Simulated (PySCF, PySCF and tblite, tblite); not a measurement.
# C5H8OS2: a path driven as rotation about a bond, and NMR exchange

How fast is rotation about a bond in C5H8OS2 (`CS/C=C\SCC=O`), and when do the exchanging lines merge?

Computed with tblite 0.8.0 (tight binding) and PySCF 2.14.0 (DFT, with response routines of our own); each step states its level. Atoms count from 0 throughout.

### 1 The molecule as given

16 atoms, charge 0, multiplicity 1; geometry from: force field or distance geometry start.

Bonds of the start (Å): C0–H10 1.08, C0–H8 1.09, C0–H9 1.09, C0–S1 1.82, C2–C3 1.35, C2–H11 1.08, C3–H12 1.08, C3–S4 1.74, C5–C6 1.50, C5–H13 1.09, C5–H14 1.09, C6–H15 1.12, C6–O7 1.22, S1–C2 1.72, S4–C5 1.82.

### 2 GFN2-xTB relaxation, start minimum

The job: settings as JSON, then the geometry in Å.

```
{"job": {"xc": "GFN2-xTB", "basis": "xTB", "kind": "relax"}, "charge": 0, "multiplicity": 1}
C      3.774500    -0.422300    -0.044600
S      2.295500     0.253500     0.764700
C      1.101900    -0.064800    -0.425100
C     -0.209500     0.258700    -0.340000
S     -0.962300     1.037600     1.026100
C     -2.714900     0.927100     0.558900
C     -3.174000    -0.495500     0.662900
O     -3.620700    -1.126700    -0.280500
H      3.961000     0.106100    -0.980700
H      3.633300    -1.487000    -0.244700
H      4.630700    -0.294700     0.607300
H      1.415100    -0.558400    -1.338800
H     -0.850400    -0.011400    -1.163900
H     -3.300200     1.530300     1.250700
H     -2.875500     1.312000    -0.451000
H     -3.112200    -0.955400     1.681300
```

Started as:

```sh
$ OMP_NUM_THREADS=1 python ens_run.py task.json out
```

The driver reads the study from task.json and runs its stages one after another.

The log of the run:

```text
step      E/eV     max force
  0    -687.60553    1.651
  1    -687.63719    2.017
  2    -687.66994    0.383
  3    -687.67572    0.290
  4    -687.68369    0.256
  5    -687.69097    0.163
  6    -687.69347    0.114
  7    -687.69552    0.101
  8    -687.69672    0.098
  9    -687.69808    0.102
 10    -687.69924    0.088
 11    -687.70020    0.069
 12    -687.70096    0.063
 13    -687.70179    0.069
 14    -687.70287    0.094
 15    -687.70427    0.106
 16    -687.70575    0.109
 17    -687.70688    0.088
 18    -687.70751    0.047
 19    -687.70787    0.052
 20    -687.70815    0.042
 21    -687.70838    0.049
 22    -687.70859    0.036
 23    -687.70882    0.052
 24    -687.70911    0.053
 25    -687.70946    0.071
 26    -687.70982    0.064
 27    -687.71018    0.060
 28    -687.71052    0.055
 29    -687.71087    0.048
 30    -687.71126    0.070
 31    -687.71171    0.070
 32    -687.71220    0.054
 33    -687.71263    0.050
 34    -687.71295    0.040
 35    -687.71321    0.046
 36    -687.71353    0.056
 37    -687.71397    0.080
 38    -687.71443    0.070
 39    -687.71471    0.041
 40    -687.71485    0.025
 41    -687.71493    0.022
 42    -687.71500    0.032
 43    -687.71508    0.025
 44    -687.71516    0.042
 45    -687.71523    0.025
 46    -687.71531    0.028
 47    -687.71536    0.022
 48    -687.71540    0.020
 49    -687.71543    0.018
 50    -687.71547    0.019
 51    -687.71551    0.022
 52    -687.71555    0.020
 53    -687.71558    0.016
 54    -687.71561    0.011
 55    -687.71563    0.016
 56    -687.71566    0.018
 57    -687.71569    0.020
 58    -687.71572    0.017
 59    -687.71577    0.022
 60    -687.71583    0.022
 61    -687.71588    0.027
 62    -687.71593    0.026
 63    -687.71597    0.020
 64    -687.71601    0.022
 65    -687.71604    0.017
 66    -687.71606    0.009
 67    -687.71608    0.012
 68    -687.71610    0.016
 69    -687.71613    0.014
 70    -687.71614    0.014
 71    -687.71615    0.006
 72    -687.71616    0.008
 73    -687.71616    0.009
 74    -687.71617    0.008
 75    -687.71618    0.006
 76    -687.71618    0.005
 77    -687.71618    0.006
 78    -687.71619    0.007
 79    -687.71619    0.004
 80    -687.71619    0.004
 81    -687.71620    0.004
 82    -687.71620    0.008
 83    -687.71621    0.009
 84    -687.71621    0.005
 85    -687.71621    0.004
 86    -687.71621    0.003
 87    -687.71622    0.006
 88    -687.71622    0.006
 89    -687.71622    0.004
 90    -687.71622    0.004
 91    -687.71623    0.005
 92    -687.71623    0.009
 93    -687.71624    0.009
 94    -687.71624    0.009
 95    -687.71625    0.007
 96    -687.71626    0.011
 97    -687.71627    0.017
 98    -687.71629    0.018
 99    -687.71630    0.012
100    -687.71631    0.004
101    -687.71631    0.003
```

Relaxing gained 0.111 eV and moved the atoms by 0.12 Å on average (rms).

### 3 Relaxed scan, rotation

The job: settings as JSON, then the geometry in Å.

```
{"job": {"xc": "GFN2-xTB", "basis": "xTB", "coordinate": [["t", [2, 3, 4, 5], 0.5], ["t", [12, 3, 4, 5], 0.5]], "kind": "drive"}, "charge": 0, "multiplicity": 1}
C      3.707121    -0.425164    -0.046033
S      2.238887     0.299451     0.746720
C      1.038120    -0.088113    -0.467546
C     -0.255276     0.199498    -0.356166
S     -0.945997     1.014705     1.039911
C     -2.719924     0.961367     0.575606
C     -3.079382    -0.489857     0.611857
O     -3.262897    -1.170445    -0.358581
H      3.885844     0.063886    -0.999214
H      3.560830    -1.493123    -0.178290
H      4.541395    -0.245959     0.624083
H      1.421993    -0.582691    -1.344614
H     -0.961905    -0.060423    -1.126379
H     -3.239997     1.534621     1.339826
H     -2.850643     1.404537    -0.410936
H     -3.085767    -0.913346     1.632510
```

The log of the run:

```text
point  coordinate     E/eV
  0    -71.300     -687.70845
  1    -56.300     -687.70759
  2    -41.400     -687.68937
  3    -26.100     -687.69435
  4    -11.200     -687.69460
  5      3.600     -687.69015
  6     18.600     -687.66158
  7     33.700     -687.64901
  8     48.600     -687.63353
  9     63.500     -687.59481
 10     78.600     -687.55662
 11     93.600     -687.52930
```

The highest point is number 11, 4.1 kcal/mol above the first.

### 4 Nudged elastic band, leg 1

The job, as its differences from that of step 3:

```diff
@@ -1,2 +1,2 @@
-{"job": {"xc": "GFN2-xTB", "basis": "xTB", "coordinate": [["t", [2, 3, 4, 5], 0.5], ["t", [12, 3, 4, 5], 0.5]], "kind": "drive"}, "charge": 0, "multiplicity": 1}
+{"job": {"xc": "GFN2-xTB", "basis": "xTB", "kind": "neb"}, "charge": 0, "multiplicity": 1}
 C      3.707121    -0.425164    -0.046033
```

The log of the run:

```text
image   E - E0 / eV
  0       0.0000
  1       0.0391
  2       0.0267
  3       0.0761
  4       0.1806
  5       0.0756
  6       0.0102
```

The highest point is number 4, 4.2 kcal/mol above the first.

### 5 Saddle search, leg 1

The job: settings as JSON, then the geometry in Å.

```
{"job": {"xc": "GFN2-xTB", "basis": "xTB", "kind": "saddle"}, "charge": 0, "multiplicity": 1}
C      1.872461    -1.347063    -0.288841
S      1.233358     0.045883     0.701503
C      0.953014     1.231955    -0.591196
C     -0.210539     1.577275    -1.132479
S     -1.845868     1.022347    -0.929258
C     -1.828197    -0.347345     0.263699
C     -1.290328     0.026768     1.626859
O     -1.236034    -0.747018     2.541447
H      2.657627    -0.991233    -0.948614
H      1.068066    -1.798931    -0.862967
H      2.271222    -2.061786     0.423195
H      1.851049     1.748055    -0.899539
H     -0.221171     2.364002    -1.875924
H     -2.882533    -0.613671     0.381687
H     -1.314835    -1.213628    -0.154379
H     -1.077291     1.104390     1.744805
```

The log of the run:

```text
step      E/eV     max force
  0    -687.53568   0.0396
  1    -687.54367   0.0905
  2    -687.54007   0.0301
  3    -687.54423   0.0399
  4    -687.54682   0.0724
  5    -687.54682   0.0636
  6    -687.54599   0.0532
  7    -687.54415   0.0861
  8    -687.53790   0.1368
  9    -687.53103   0.2209
 10    -687.53152   0.1458
 11    -687.53488   0.1004
 12    -687.53403   0.0683
 13    -687.53106   0.2555
 14    -687.53342   0.0423
 15    -687.53371   0.1257
 16    -687.53353   0.0192
 17    -687.53341   0.0087
 18    -687.53299   0.0266
 19    -687.53323   0.0081
 20    -687.53309   0.0222
 21    -687.53281   0.0144
 22    -687.53240   0.0225
 23    -687.53195   0.0233
 24    -687.53123   0.0149
 25    -687.53069   0.0821
 26    -687.53106   0.0093
 27    -687.53072   0.0128
 28    -687.53026   0.0093
 29    -687.52985   0.0333
 30    -687.53005   0.0101
 31    -687.52986   0.0037
lowest wavenumbers (cm-1): -26.8 50.7 119.3 139.4 161.1 191.5
```

Point group C1; 1 imaginary mode, 27i cm⁻¹, carried by S4, C0, C2. It was not shown to link both ends.

### 6 Saddle search, leg 1

The job: settings as JSON, then the geometry in Å.

```
{"job": {"xc": "GFN2-xTB", "basis": "xTB", "kind": "saddle"}, "charge": 0, "multiplicity": 1}
C      1.846237    -1.357126    -0.366526
S      1.264937     0.016042     0.684701
C      0.964907     1.218895    -0.587946
C     -0.204875     1.559224    -1.117392
S     -1.824229     0.949370    -0.949419
C     -1.817998    -0.349385     0.320363
C     -1.280159     0.074795     1.667197
O     -1.232073    -0.667314     2.606991
H      2.644952    -0.998254    -1.008844
H      1.021446    -1.741182    -0.961617
H      2.217295    -2.123781     0.305587
H      1.854544     1.750666    -0.892029
H     -0.229148     2.361767    -1.843813
H     -2.874491    -0.603837     0.443304
H     -1.309300    -1.240078    -0.049822
H     -1.042047     1.150198     1.749263
```

The log of the run:

```text
step      E/eV     max force
  0    -687.52930   0.1120
  1    -687.53456   0.0651
  2    -687.53576   0.0824
  3    -687.53199   0.1903
  4    -687.53480   0.0906
  5    -687.53535   0.0522
  6    -687.53489   0.0593
  7    -687.53335   0.0552
  8    -687.53128   0.0573
  9    -687.53013   0.1566
 10    -687.53113   0.0326
 11    -687.53121   0.0143
 12    -687.53050   0.0750
 13    -687.53101   0.0117
 14    -687.53058   0.0189
 15    -687.53002   0.0156
 16    -687.52953   0.0179
 17    -687.52898   0.0310
 18    -687.52858   0.0393
 19    -687.52815   0.0472
 20    -687.52778   0.0381
 21    -687.52751   0.0087
 22    -687.52680   0.0292
 23    -687.52727   0.0042
lowest wavenumbers (cm-1): 31.7 62.2 117.4 142.2 159.2 199.4
```

The run did not converge, so its numbers are no properties of the molecule.

Point group C1; 0 imaginary modes.

### 7 Shieldings, start: PBE0/pcSseg-1 in water

The job: settings as JSON, then the geometry in Å.

```
{"job": {"kind": "nmr", "xc": "PBE0", "basis": "pcSseg-1", "solvent": "water", "pop": false}, "charge": 0, "multiplicity": 1}
C      3.707121    -0.425164    -0.046033
S      2.238887     0.299451     0.746720
C      1.038120    -0.088113    -0.467546
C     -0.255276     0.199498    -0.356166
S     -0.945997     1.014705     1.039911
C     -2.719924     0.961367     0.575606
C     -3.079382    -0.489857     0.611857
O     -3.262897    -1.170445    -0.358581
H      3.885844     0.063886    -0.999214
H      3.560830    -1.493123    -0.178290
H      4.541395    -0.245959     0.624083
H      1.421993    -0.582691    -1.344614
H     -0.961905    -0.060423    -1.126379
H     -3.239997     1.534621     1.339826
H     -2.850643     1.404537    -0.410936
H     -3.085767    -0.913346     1.632510
```

The log of the run:

```text
coarse grid: 14728 points
cycle   1  E = -1066.0952496087  dE =  1.051e+00  |g| = 7.322e-01  |ddm| = 3.784e+00
cycle   2  E = -1065.8338911085  dE =  2.614e-01  |g| = 1.382e+00  |ddm| = 1.528e+00
cycle   3  E = -1066.1988741651  dE = -3.650e-01  |g| = 9.280e-02  |ddm| = 1.108e+00
cycle   4  E = -1066.2005244017  dE = -1.650e-03  |g| = 4.306e-02  |ddm| = 9.794e-02
cycle   5  E = -1066.2009532218  dE = -4.288e-04  |g| = 1.202e-02  |ddm| = 4.185e-02
cycle   6  E = -1066.2009871789  dE = -3.396e-05  |g| = 3.238e-03  |ddm| = 1.504e-02
cycle   7  E = -1066.2009890307  dE = -1.852e-06  |g| = 1.494e-03  |ddm| = 3.428e-03
final grid: 133720 points
cycle   8  E = -1066.2646579363  dE = -1.981e-05  |g| = 1.394e-02  |ddm| = 3.647e-02
cycle   9  E = -1066.2645965864  dE =  6.135e-05  |g| = 2.248e-02  |ddm| = 2.508e-02
cycle  10  E = -1066.2646987414  dE = -1.022e-04  |g| = 2.730e-03  |ddm| = 1.537e-02
cycle  11  E = -1066.2647002146  dE = -1.473e-06  |g| = 1.800e-04  |ddm| = 2.008e-03
cycle  12  E = -1066.2647002201  dE = -5.525e-09  |g| = 1.217e-04  |ddm| = 3.247e-04
cycle  13  E = -1066.2647002236  dE = -3.471e-09  |g| = 4.006e-05  |ddm| = 1.245e-04
cycle  14  E = -1066.2647002240  dE = -4.027e-10  |g| = 7.150e-06  |ddm| = 4.064e-05
converged SCF energy = -1066.2647002240

GIAO shielding tensors (ppm)
atom      isotropic    diamagn.    paramagn.     s11        s22        s33       span
  0 C      165.208     250.230     -85.022    143.259    162.814    189.550     46.290
  1 S      509.549    1058.718    -549.169    344.408    470.424    713.813    369.405
  2 C       53.136     259.144    -206.008    -44.174     72.619    130.963    175.137
  3 C       63.644     261.666    -198.022    -32.860     87.942    135.849    168.708
  4 S      509.200    1058.710    -549.511    378.493    445.414    703.692    325.199
  5 C      140.532     256.860    -116.328    129.932    138.402    153.261     23.329
  6 C      -13.318     248.393    -261.710   -102.477    -32.179     94.703    197.179
  7 O     -284.154     401.857    -686.011   -822.477   -381.149    351.163   1173.640
  8 H       29.017      28.901       0.117     23.642     27.097     36.312     12.670
  9 H       29.050      29.528      -0.479     23.610     27.248     36.291     12.682
 10 H       29.471      27.567       1.904     24.383     26.374     37.655     13.273
 11 H       25.564      34.552      -8.988     21.688     26.113     28.891      7.203
 12 H       26.027      35.385      -9.358     21.552     27.120     29.410      7.857
 13 H       28.023      29.219      -1.196     23.754     25.327     34.989     11.235
 14 H       28.341      30.952      -2.611     24.179     26.543     34.302     10.123
 15 H       22.181      27.611      -5.430     19.585     20.876     26.082      6.497
```

It took 41 s on 1 thread of Intel Xeon Platinum 8488C, shared host; peak memory 0.95 GiB.

Key values: HOMO -5.96 eV, LUMO -1.09 eV; dipole 1.30 D.

(Continued in part 2 of 2.)
